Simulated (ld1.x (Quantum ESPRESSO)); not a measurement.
# Pseudopotential generation for Se: ultrasoft, LDA (PW92)

Task: generate the file, and judge it by its errors in other configurations, its logarithmic derivatives, its ghosts and its cutoff.

Program: ld1.x (Quantum ESPRESSO) 7.5. Reference atom: LDA (PW92), scalar-relativistic, spherical and spin-unpolarised. All values are calculated.

**1. The atom and the settings**

The settings as typed:

- element: selenium (Se, Z = 34)
- type: ultrasoft
- frozen core: [Ar]
- valence charge: 16
- reference configuration: 3d10 4s1 4p5
- partial waves: 4s (bound): rcut 1.20, rcutus 1.50 bohr; 4s channel at 2.55 Ry: rcut 1.20, rcutus 1.50 bohr; 4p (bound): rcut 1.55, rcutus 1.95 bohr; 4p channel at 4 Ry: rcut 1.55, rcutus 1.95 bohr; 3d (bound): rcut 0.60, rcutus 0.70 bohr; 3d channel at -2.3 Ry: rcut 0.60, rcutus 0.70 bohr
- local potential: all-electron potential smoothed inside 0.75 bohr (lloc = -1)
- core correction: not asked for
- augmentation charge: PSQ, inside the norm-conserving radii

The outer shells as boxes (Hund's rule for the drawing; the calculation is spin-unpolarised):

```
[Ar] core
3d [↑↓][↑↓][↑↓][↑↓][↑↓]
4s [↑ ]
4p [↑↓][↑↓][↑ ]
```

The nodes and maxima of the atom's own shells, from an earlier all-electron run, set the scale for the radii.

All-electron outer shells of the reference configuration (LDA (PW92), scalar-relativistic, ld1.x):

| shell | level (eV) | outermost node (bohr) | outermost maximum (bohr) |
| --- | --- | --- | --- |
| 3s | -214.27 | 0.24 | 0.50 |
| 3p | -154.30 | 0.21 | 0.50 |
| 3d | -54.96 | – | 0.45 |
| 4s | -18.32 | 0.70 | 1.49 |
| 4p | -7.26 | 0.74 | 1.77 |

**2. The generation run**

Input file Se.in:

```
 &input
   title='Se', zed=34., rel=1, dft='PW', iswitch=3,
   config='[Ar] 3d10 4s1 4p5',
   nld=3, rlderiv=2.15, eminld=-6.0, emaxld=5.0, deld=0.02
 /
 &inputp
   pseudotype=3, tm=.true., lloc=-1, rcloc=0.75,
   nlcc=.false.,
   which_augfun='PSQ', rmatch_augfun_nc=.true.,
   file_pseudopw='Se.UPF', file_wfcaegen='ae.wfc', file_wfcncgen='nc.wfc', file_beta='beta', file_chi='chi', file_wfcusgen='us.wfc'
 /
6
4S  1  0   1.00   0.00  1.20  1.50  0.0
4S  1  0   0.00   2.55  1.20  1.50  0.0
4P  2  1   5.00   0.00  1.55  1.95  0.0
4P  2  1   0.00   4.00  1.55  1.95  0.0
3D  3  2  10.00   0.00  0.60  0.70  0.0
3D  3  2   0.00  -2.30  0.60  0.70  0.0
 &test
   configts(1)='3d10 4s1 4p5'
 /
```

On the command line:

```console
ld1.x < Se.in > Se.out
```

Output in Se.out (without the banner and most projector matrices):

```text
     Program LD1 v.7.5
     --------------------------- All-electron run ----------------------------

     Se
     scalar relativistic calculation

     atomic number is 34.00
     dft =PW   lsd =0 sic =0 latt =0  beta=0.20 tr2=1.0E-14
     Exchange-correlation= PW
                           (   1   4   0   0   0   0   0)
     mesh =1211 r(mesh) =  99.34906 a.u. xmin = -7.00 dx = 0.01250
     1 Ry =  13.60569312 eV, c = 137.03599908

     n l     nl                  e(Ry)          e(Ha)          e(eV)
     1 0     1S 1( 2.00)      -917.6516      -458.8258    -12485.2861
     2 0     2S 1( 2.00)      -118.0606       -59.0303     -1606.2969
     2 1     2P 1( 6.00)      -103.9638       -51.9819     -1414.4998
     3 0     3S 1( 2.00)       -15.7489        -7.8745      -214.2750
     3 1     3P 1( 6.00)       -11.3411        -5.6706      -154.3038
     3 2     3D 1(10.00)        -4.0392        -2.0196       -54.9562
     4 0     4S 1( 1.00)        -1.3462        -0.6731       -18.3158
     4 1     4P 1( 5.00)        -0.5338        -0.2669        -7.2622

     final scf error:  5.1E-15 reached in  28 iterations

     Etot =   -4852.774145 Ry,   -2426.387072 Ha,  -66025.355808 eV

     Ekin =    4950.118351 Ry,    2475.059175 Ha,   67349.791206 eV
     Encl =  -11702.368391 Ry,   -5851.184195 Ha, -159218.833136 eV
     Eh   =    2068.516028 Ry,    1034.258014 Ha,   28143.594299 eV
     Exc  =    -169.040133 Ry,     -84.520067 Ha,   -2299.908177 eV

     normalization and overlap integrals

     s(1S/1S) =  1.000000  <r> =   0.0441  <r2> =    0.0026  r(max) =   0.0287
     s(2S/2S) =  1.000000  <r> =   0.1963  <r2> =    0.0454  r(max) =   0.1651
     s(2P/2P) =  1.000000  <r> =   0.1713  <r2> =    0.0359  r(max) =   0.1318
     s(3S/3S) =  1.000000  <r> =   0.5752  <r2> =    0.3811  r(max) =   0.5021
     s(3P/3P) =  1.000000  <r> =   0.5903  <r2> =    0.4090  r(max) =   0.5021
     s(3D/3D) =  1.000000  <r> =   0.6301  <r2> =    0.4968  r(max) =   0.4487
     s(4S/4S) =  1.000000  <r> =   1.7707  <r2> =    3.6055  r(max) =   1.4898
     s(4P/4P) =  1.000000  <r> =   2.2473  <r2> =    5.9612  r(max) =   1.7747

     ------------------------ End of All-electron run ------------------------

     --------------------- Generating US pseudopotential ---------------------

      Generating local potential from pseudized AE potential:
      Matching radius rcloc =   0.7500

      Local pseudo, rcloc= 0.759 Estimated cut-off energy=    42.38 Ry
      Wfc-us  4S rcutus= 1.490  Estimated cut-off energy=    20.00 Ry
      Wfc-us  4S rcutus= 1.490  Estimated cut-off energy=    27.10 Ry
      Wfc-us  4P rcutus= 1.961  Estimated cut-off energy=    19.80 Ry
      Wfc-us  4P rcutus= 1.961  Estimated cut-off energy=    36.95 Ry
      Wfc-us  3D rcutus= 0.704  Estimated cut-off energy=   231.62 Ry
      Wfc-us  3D rcutus= 0.704  Estimated cut-off energy=   239.36 Ry

     Q pseudized with Bessel functions
     Expected ecutrho=    1314.9451 due to l1=  2   l2=  2

     ------------------- End of pseudopotential generation -------------------

     [... the all-electron block is printed once more ...]


     Computing logarithmic derivative in   2.15418
     Computing logarithmic derivative in   2.15418
     Computing the partial wave expansion
     R is outside the sphere for l=    0 j= 0.00
     R is outside the sphere for l=    0 j= 0.00
     R is outside the sphere for l=    1 j= 0.00
     R is outside the sphere for l=    1 j= 0.00
     R is outside the sphere for l=    2 j= 0.00
     R is outside the sphere for l=    2 j= 0.00

     ---------------------- Testing the pseudopotential ----------------------

     Se
     scalar relativistic calculation

     atomic number is 34.00   valence charge is 16.00
     dft =PW   lsd =0 sic =0 latt =0  beta=0.20 tr2=1.0E-14
     mesh =1211 r(mesh) =  99.34906 xmin = -7.00 dx = 0.01250

     n l     nl             e AE (Ry)        e PS (Ry)    De AE-PS (Ry)
     3 2     3D   1(10.00)       -4.03921       -4.03928        0.00008
     1 0     4S   1( 1.00)       -1.34619       -1.34619        0.00001
     2 1     4P   1( 5.00)       -0.53376       -0.53377        0.00000

     eps = 1.6E-15  iter =  7

     Etot =   -4852.774145 Ry,   -2426.387072 Ha,  -66025.355808 eV
     Etotps =  -268.027147 Ry,    -134.013573 Ha,   -3646.695109 eV

     Ekin =     222.992394 Ry,     111.496197 Ha,    3033.966088 eV
     Encl =    -744.356680 Ry,    -372.178340 Ha,  -10127.488564 eV
     Ehrt =     232.739799 Ry,     116.369900 Ha,    3166.586287 eV
     Ecxc =     -28.781345 Ry,     -14.390672 Ha,    -391.590142 eV
     Epseu=      49.378684 Ry,      24.689342 Ha,     671.831222 eV

     ---------------------- End of pseudopotential test ----------------------
```

Run time: 1.7 s. Hardware: 1 thread of Intel Xeon 6975P-C, shared host. (Generation and the later configuration tests together.)

Partial waves on a coarse radial grid (AE all-electron, PS pseudo):

```
r (bohr)    4s AE   4s PS
   0.098   0.2042  0.0536
   0.195   0.1333  0.1082
   0.292  -0.2082  0.1655
   0.390  -0.3981  0.2272
   0.488  -0.3840  0.2929
   0.585  -0.2409  0.3617
   0.682  -0.0416  0.4333
   0.780   0.1682  0.5067
   0.878   0.3592  0.5791
   0.975   0.5176  0.6471
   1.072   0.6415  0.7088
   1.170   0.7331  0.7620
   1.268   0.7944  0.8035
   1.365   0.8294  0.8310
   1.463   0.8435  0.8436
   1.560   0.8408  0.8408
   1.658   0.8248  0.8248
   1.755   0.7992  0.7992
   1.852   0.7666  0.7666
   1.950   0.7288  0.7288
   2.047   0.6884  0.6884
   2.145   0.6460  0.6460
   2.242   0.6035  0.6035
   2.340   0.5610  0.5610
   2.438   0.5196  0.5196
   2.535   0.4800  0.4800
```

**3. Testing the new file in other configurations**

Input file Se.test.in:

```
 &input
   title='Se', zed=34., rel=1, dft='PW', iswitch=2,
   config='[Ar] 3d10 4s1 4p5'
 /
 &test
   file_pseudo='Se.UPF', nconf=10,
   configts(1)='3d10 4s1 4p5',
   configts(2)='3d10 4s2 4p4',
   configts(3)='3d10 4s2 4p3',
   configts(4)='3d10 4s2 4p2',
   configts(5)='3d10 4s2 4p1',
   configts(6)='3d10 4s2 4p3.5',
   configts(7)='3d10 4s2 4p0',
   configts(8)='3d10 4s2 4p4.3',
   configts(9)='3d10 4s1 4p5', lsdts(9)=1,
   configts(10)='3d10 4s2 4p4', lsdts(10)=1
 /
```

On the command line:

```console
ld1.x < Se.test.in > Se.test.out
```

Se.test.out, the pseudopotential blocks (excerpt; [...] marks lines left out):

```text
     ---------------------- Testing the pseudopotential ----------------------

     Se
     scalar relativistic calculation

     atomic number is 34.00   valence charge is 16.00
     dft =PW   lsd =0 sic =0 latt =0  beta=0.20 tr2=1.0E-14
     mesh =1211 r(mesh) =  99.34906 xmin = -7.00 dx = 0.01250

     n l     nl             e AE (Ry)        e PS (Ry)    De AE-PS (Ry)
     3 2     3D   1(10.00)       -4.03921       -4.03928        0.00008
     1 0     4S   1( 1.00)       -1.34619       -1.34619        0.00001
     2 1     4P   1( 5.00)       -0.53376       -0.53377        0.00000

     eps = 1.6E-15  iter =  7

     Etot =   -4852.774145 Ry,   -2426.387072 Ha,  -66025.355808 eV
     Etotps =  -268.027147 Ry,    -134.013573 Ha,   -3646.695109 eV

     Ekin =     222.992394 Ry,     111.496197 Ha,    3033.966088 eV
     Encl =    -744.356680 Ry,    -372.178340 Ha,  -10127.488564 eV
     Ehrt =     232.739799 Ry,     116.369900 Ha,    3166.586287 eV
     Ecxc =     -28.781345 Ry,     -14.390672 Ha,    -391.590142 eV
     Epseu=      49.378684 Ry,      24.689342 Ha,     671.831222 eV

     ---------------------- End of pseudopotential test ----------------------

     ---------------------- Testing the pseudopotential ----------------------

     Se
     [...]
     n l     nl             e AE (Ry)        e PS (Ry)    De AE-PS (Ry)
     3 2     3D   1(10.00)       -3.92390       -3.90981       -0.01410  !
     1 0     4S   1( 2.00)       -1.28499       -1.28465       -0.00034
     2 1     4P   1( 4.00)       -0.48916       -0.48928        0.00012

     eps = 7.8E-15  iter = 15

     Etot =   -4853.578345 Ry,   -2426.789173 Ha,  -66036.297513 eV
     Etotps =  -268.831144 Ry,    -134.415572 Ha,   -3657.634052 eV
     dEtot_ae =      -0.804201 Ry
     dEtot_ps =      -0.803998 Ry,   Delta E=      -0.000203 Ry

     [...]
     ---------------------- End of pseudopotential test ----------------------

     ---------------------- Testing the pseudopotential ----------------------

     Se
     [...]
     n l     nl             e AE (Ry)        e PS (Ry)    De AE-PS (Ry)
     3 2     3D   1(10.00)       -4.69557       -4.67858       -0.01699  !
     1 0     4S   1( 2.00)       -1.99031       -1.98968       -0.00063
     2 1     4P   1( 3.00)       -1.14542       -1.14547        0.00006

     eps = 8.9E-16  iter = 16

     Etot =   -4852.769589 Ry,   -2426.384795 Ha,  -66025.293827 eV
     Etotps =  -268.022145 Ry,    -134.011072 Ha,   -3646.627050 eV
     dEtot_ae =       0.004556 Ry
     dEtot_ps =       0.005002 Ry,   Delta E=      -0.000447 Ry

     [...]
     ---------------------- End of pseudopotential test ----------------------
```

7 tests gave no usable energy difference (3d10 4s2 4p2; 3d10 4s2 4p1; 3d10 4s2 4p3.5; 3d10 4s2 4p0; others); the test run stopped with "negative rho".

Excitation and ionisation energies from 3d10 4s1 4p5, with the error of the potential.

```csv
valence configuration,charge,ΔE all-electron (eV),error AE − PS (meV)
3d10 4s2 4p4,0,-10.942,-2.8
3d10 4s2 4p3,+1,0.062,-6.1
```

**4. Logarithmic derivatives**

Taken from the files of the generation run. The phase is arctan(r·u′/u) with u = r·R, unwrapped, with energies in Ry. A pole is an energy at which the radial function vanishes at the test radius. The pseudo phase is shifted by a multiple of π to meet the all-electron one at the reference energy. Levels narrower than the energy grid can be missing from the poles. The last column is the largest difference on the grid between −1 and +1 Ry.

| channel | radius (bohr) | reference (Ry) | poles AE | poles PS | window around the reference with phases within 0.05 rad (Ry) | largest difference near zero (rad) |
| --- | --- | --- | --- | --- | --- | --- |
| s | 2.15 | -1.35 | 0.13 | 0.13 | the whole range | 0.000 |
| p | 2.15 | -0.53 | 1.62 | 1.51, 1.74 | below 1.6 | 0.002 |
| d | 2.15 | -4.04 | -4.02, 4.19 | -4.02, 4.19 | the whole range | 0.001 |

Phases (rad) along the scan:

```
E (Ry)    p AE    p PS    s AE    s PS
 -6.00   1.360   1.359   1.343   1.343
 -5.48   1.347   1.346   1.327   1.327
 -4.96   1.332   1.331   1.305   1.305
 -4.44   1.313   1.312   1.277   1.277
 -3.92   1.288   1.287   1.237   1.237
 -3.40   1.256   1.255   1.175   1.175
 -2.88   1.210   1.208   1.064   1.064
 -2.36   1.138   1.137   0.812   0.812
 -1.84   1.011   1.010   0.031   0.031
 -1.32   0.733   0.731  -0.999  -0.999
 -0.80  -0.002  -0.002  -1.358  -1.358
 -0.28  -0.904  -0.904  -1.503  -1.503
  0.24  -1.277  -1.278  -1.585  -1.585
  0.76  -1.438  -1.440  -1.642  -1.642
  1.28  -1.528  -1.533  -1.690  -1.690
  1.80  -1.590  -4.723  -1.736  -1.736
  2.32  -1.638  -4.779  -1.787  -1.787
  2.84  -1.682  -4.823  -1.848  -1.848
  3.36  -1.726  -4.868  -1.934  -1.934
  3.88  -1.776  -4.918  -2.069  -2.070
  4.40  -1.839  -4.980  -2.323  -2.325
  4.92  -1.929  -5.070  -2.855  -2.863
```

**5. Plane-wave convergence, by spherical Bessel functions**

This step uses the generator's waves and projectors in a separate script. Basis: spherical Bessel functions vanishing at 20 bohr, q² up to the cutoff; potential fixed at the reference.

All-electron valence levels (Ry): 4s -1.3462, 4p -0.5338, 3d -4.0392. The lowest levels of each channel (Ry) by cutoff; the last column sums, over occupied levels, occupation times the distance from the level at 400 Ry. A positive value at high cutoff is not a bound level.

```
cutoff (Ry)      s #1     s #2     p #1     d #1    f #1  Σ f·Δε (mRy)
          8   -1.3258  -0.0353  -0.5166   0.0656  0.1170       41152.8
         18   -1.3453  -0.0366  -0.5335   0.0472  0.1170       40864.8
         35  -12.4028  -1.3460  -0.5338  -0.1511  0.1170       38879.4
         55  -22.5128  -1.3461  -0.5338  -0.7985  0.1170       32405.6
         90  -26.3378  -1.3462  -0.5338  -2.5938  0.1170       14452.2
        140  -27.0828  -1.3462  -0.5338  -3.8407  0.1170        1983.4
        230  -27.1554  -1.3462  -0.5338  -4.0362  0.1170          28.3
        400  -27.1569  -1.3462  -0.5338  -4.0390  0.1170           0.0
```

The sum stays within 10 mRy only somewhere over 300 Ry and within 1 mRy only somewhere over 300 Ry. The sum leaves out empty levels, which can need more. Ghost test: ghost state, bound below the all-electron valence or empty levels of the same l: s at -369.5 eV.

**6. Summary of results**

```
                                                quantity                                          value
               cutoffs for 10 and 1 mRy, occupied levels                    over 300 Ry and over 300 Ry
                                            bound ghosts                                s at -369.49 eV
                            largest test error (AE − PS)  -6.1 meV, for 3d10 4s2 4p3 (7 tests unsolved)
largest phase difference near zero energy, channels read                                      0.002 rad
         lowest eigenvalue of the overlap (Bessel basis)                                      0.300 (s)
               density cutoff estimated by the generator                                        1315 Ry
```

It has a bound ghost (s), a state that the atom doesn't have, and that rules the file out. By total energies transferability is good where solved: the largest error is 6.1 meV on 0.1 eV, for 3d10 4s2 4p3. Atomic tests can pass in spite of a ghost, since they solve only for the levels asked. The test run broke off, so later configurations gave nothing; the verdict rests on few tests. By its cutoff, over 300 Ry for the looser tolerance, it is very hard. The slowest occupied level is 3d: taken alone it needs over 300 Ry to come within 1 mRy, against 30 Ry for 4s. Near zero energy the phases of the channels with partial waves agree within 0.002 rad.
